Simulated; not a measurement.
# BeSeO4: one candidate of a structure search

Where does this trial cell of BeSeO4 go when cell and atoms are let free?

Program: an electronic-structure code. Level of theory: DFT PBE, scalar-relativistic, plane waves, PAW. These are calculated values, not measurements.

1 further run of the same task is left out (it didn't finish).

## (1) The starting structure

It takes space group P-43m (No. 215, cubic). The conventional cell has a = 3.931 Å, b = 3.931 Å, c = 3.931 Å, α = 90.00°, β = 90.00°, γ = 90.00°. Around Be (site symmetry -43m) lie 4 O at 1.02 Å. Se (site symmetry -43m) has 4 O at 2.39 Å as nearest neighbours. Around O (site symmetry 3m) lie 1 Be at 1.02 Å.

Structure file:

```
Be Se O
1.0
     3.93108    0.00000    0.00000
     0.00000    3.93108    0.00000
     0.00000    0.00000    3.93108
Be Se O
1 1 4
Direct
  0.00000 0.00000 0.00000
  0.50000 0.50000 0.50000
  0.14921 0.14921 0.85079
  0.14921 0.85079 0.14921
  0.85079 0.14921 0.14921
  0.85079 0.85079 0.85079
```

A structure generator made this guess: species swapped into a database cell of H4BrN (P-43m, No. 215), with O on the H sites, Se on the Br sites and Be on the N sites. Its size is a rough estimate.

## (2) The guess as it stands, on a coarse mesh

input.yaml

```yaml
crystal:
  lattice:
    - [3.93107749, 0.0, 0.0]
    - [0.0, 3.93107749, 0.0]
    - [0.0, 0.0, 3.93107749]
  atoms:
    - { symbol: Be, position: [0.0, 0.0, 0.0] }
    - { symbol: Se, position: [0.5, 0.5, 0.5] }
    - { symbol: O, position: [0.14920963, 0.14920963, 0.85079037] }
    - { symbol: O, position: [0.14920963, 0.85079037, 0.14920963] }
    - { symbol: O, position: [0.85079037, 0.14920963, 0.14920963] }
    - { symbol: O, position: [0.85079037, 0.85079037, 0.85079037] }
basis:
  ecutwfc: 420
kpoints:
  mp_grid: { grid: [4, 4, 4] }
hamiltonian:
  xc: pbe
scf:
  occupations: { method: gaussian, width: 0.1 }
  lower_state_search: "off"
output:
  forces: true
  stress: true
  eigenvalues: true
```

The run is started by

```bash
$ dft run input.yaml --threads 1 --pin off --max-ram 2560MiB --backend cpu --events-out ev --progress --plain --runs-dir out
```

The log of the run, shortened:

```text
Warning: RAYON_NUM_THREADS=1 ignored (pool sized by the plan → 1); use --threads N
[...]
Pseudopotentials: kind: paw
Pseudopotential: Be, paw, valence charge 2, recommended cutoff 420 eV (normal), Be.paw
Pseudopotential: Se, paw, valence charge 16, recommended cutoff 420 eV (normal), Se.paw
Pseudopotential: O, paw, valence charge 6, recommended cutoff 420 eV (normal), O.paw
Functional definition: PBE
[...]
Crystal: 6 atoms, lattice volume = 60.748 Å³
Basis set: ecut = 420 eV, 1213 PW (Γ), exchange–correlation on 54×54×54 points (8 copies of the dense FFT grid, shifted against one another)
Bands: 27, of which v1, the nominal top of the filled ones, is band 21 counted from 1 (20 counted from 0)
Symmetry: 24 space group operations
Space group: P-43m (ITA 215), of the structure as read, at distance tolerance 3.9e-5 Å
k-points: 10 of 64 (time reversal used)
[...]
SCF iter   1: F=—  HF=-7784.097743 eV  |F-HF|=—  |Δ(HF+E_count)|=         —  Δρ=1.04e-1  dr2=1.15e1  ethr=1.77e-3  ⟨swp⟩=6.2  Hψ=1412  notcnv=0
[...]
SCF iter   9: F=-7782.738062 eV  HF=-7782.738062 eV  |F-HF|=2.50e-8  |Δ(HF+E_count)|=   1.30e-6  Δρ=1.09e-5  dr2=9.97e-8  ethr=2.38e-10  ⟨swp⟩=9.7  Hψ=1282  notcnv=0
[...]
SCF converged after 9 iterations
Free energy (F): -7782.738062 eV
[...]
E sigma→0 (E₀):  -7782.719306 eV
Entropy (-TS):   -0.037514 eV (-6.252 meV/atom)
Fermi energy:    6.986057 eV
[...]
--- Forces (eV/Å), atoms counted from 1 ---
  atom   1  Be    -0.00000000     0.00000000     0.00000000
  atom   2  Se     0.00000000    -0.00000000    -0.00000000
  atom   3  O     33.19456679    33.19456679   -33.19456679
  atom   4  O     33.19456679   -33.19456679    33.19456679
  atom   5  O    -33.19456679    33.19456679    33.19456679
  atom   6  O    -33.19456679   -33.19456679   -33.19456679
[...]
--- Stress (GPa, compression-positive) ---
      198.039388       0.000000       0.000000
       -0.000000     198.039388       0.000000
        0.000000       0.000000     198.039388
  P = ⅓ Tr σ = 198.0394 GPa (1980.394 kbar)
--- Band table (eV; the first three rows and the last of 10) ---
  k-point 0: bands = ["-42.1727", "-42.1727", "-42.1710", "-42.1710", "-42.1710", "-15.6979", "-12.7827", "-12.7827", "-12.7827", "-6.3217", "-0.6666", "-0.6666", "-0.6666", "0.7952", "0.7952", "2.4420", "4.6927", "4.6927", "4.6927", "6.9615", "6.9615", "6.9615", "8.0257", "8.0257", [...]
[...]
```

It took 2.9 s on 1 thread of AMD EPYC 7R43 (Zen 3), shared host; peak memory 0.36 GiB.

From the probe: pressure 198.0 GPa, largest force 57.49 eV/Å, gap on this mesh none (metal). A cheap, loose relaxation comes first.

## (3) Spin check on a coarse mesh

input.yaml

```yaml
crystal:
  lattice:
    - [3.93107749, 0.0, 0.0]
    - [0.0, 3.93107749, 0.0]
    - [0.0, 0.0, 3.93107749]
  atoms:
    - { symbol: Be, position: [0.0, 0.0, 0.0] }
    - { symbol: Se, position: [0.5, 0.5, 0.5] }
    - { symbol: O, position: [0.14920963, 0.14920963, 0.85079037], spin: 1.0 }
    - { symbol: O, position: [0.14920963, 0.85079037, 0.14920963], spin: 1.0 }
    - { symbol: O, position: [0.85079037, 0.14920963, 0.14920963], spin: 1.0 }
    - { symbol: O, position: [0.85079037, 0.85079037, 0.85079037], spin: 1.0 }
basis:
  ecutwfc: 420
kpoints:
  mp_grid: { grid: [4, 4, 4] }
hamiltonian:
  xc: pbe
scf:
  occupations: { method: gaussian, width: 0.1 }
  lower_state_search: "off"
output:
  forces: true
  stress: true
  eigenvalues: true
  populations: true
magnetization:
  spin_polarized: true
```

The run is started by

```bash
$ dft run input.yaml --threads 1 --pin off --max-ram 2560MiB --backend cpu --events-out ev --progress --plain --runs-dir out
```

The log of the run, shortened:

```text
[...]
SCF converged after 15 iterations
Magnetization: 2.3531 μB (22.1765 up, 19.8235 down)
Absolute magnetization: 3.6694 μB (∫|ρ↑−ρ↓|, with the PAW one-centre terms)
Spin contamination: 0.3753 ħ² per cell (⟨S²⟩ above its minimum at these occupations)
Per-site moments (μB) at R_I (Å): [(0.006796290416329932, 0.4190762397592763), (-0.4001792473224873, 0.9852441106071052), (0.319257292073861, 0.4190762397592763), (0.3192572920738607, 0.4190762397592763), (0.31925729207386083, 0.4190762397592763), (0.3192572920738606, 0.4190762397592763)]
Free energy (F): -7783.019711 eV
[...]
E sigma→0 (E₀):  -7783.017894 eV
Entropy (-TS):   -0.003636 eV (-0.606 meV/atom)
Fermi energy:    7.094040 eV
[...]
--- Forces (eV/Å), atoms counted from 1 ---
  atom   1  Be    -0.00000000    -0.00000000     0.00000000
  atom   2  Se     0.00000000    -0.00000000     0.00000000
  atom   3  O     33.25646327    33.25646327   -33.25646327
  atom   4  O     33.25646327   -33.25646327    33.25646327
  atom   5  O    -33.25646327    33.25646327    33.25646327
  atom   6  O    -33.25646327   -33.25646327   -33.25646327
[...]
--- Stress (GPa, compression-positive) ---
      201.266301       0.000000       0.000000
       -0.000000     201.266301       0.000000
       -0.000000       0.000000     201.266301
  P = ⅓ Tr σ = 201.2663 GPa (2012.663 kbar)
--- Band table (eV; the first three rows and the last of 20) ---
[...]
--- Löwdin populations: 6 sites ---
  site symbol       q [e]    m [muB]
     0     Be      0.4466    -0.0122
     1     Se     15.2879    -0.7058
     2      O      6.4831     0.7687
     3      O      6.4831     0.7687
     4      O      6.4831     0.7687
     5      O      6.4831     0.7687
  spilling = 0.007931 (of n_electrons = 42.000000)
```

Wall time 12 s (1 thread of AMD EPYC 7R43 (Zen 3), shared host); peak memory 0.38 GiB.

Site by site:

```csv
atom,moment in the atom's sphere (μB),Löwdin electrons
Be1,0.01,0.45
Se2,-0.40,15.29
O3,0.32,6.48
O4,0.32,6.48
O5,0.32,6.48
O6,0.32,6.48
```

The Löwdin counts miss 0.33 of the 42 electrons, which the atomic orbitals do not span, so they are no charges.

The same cell is solved with trial moments on O. The largest site moment that stays is 0.40 μB and the cell's total 2.35 μB. The workflow keeps spin only above 0.25 μB on a site, so spin is kept from here on.

(Continued in part 2 of 2.)
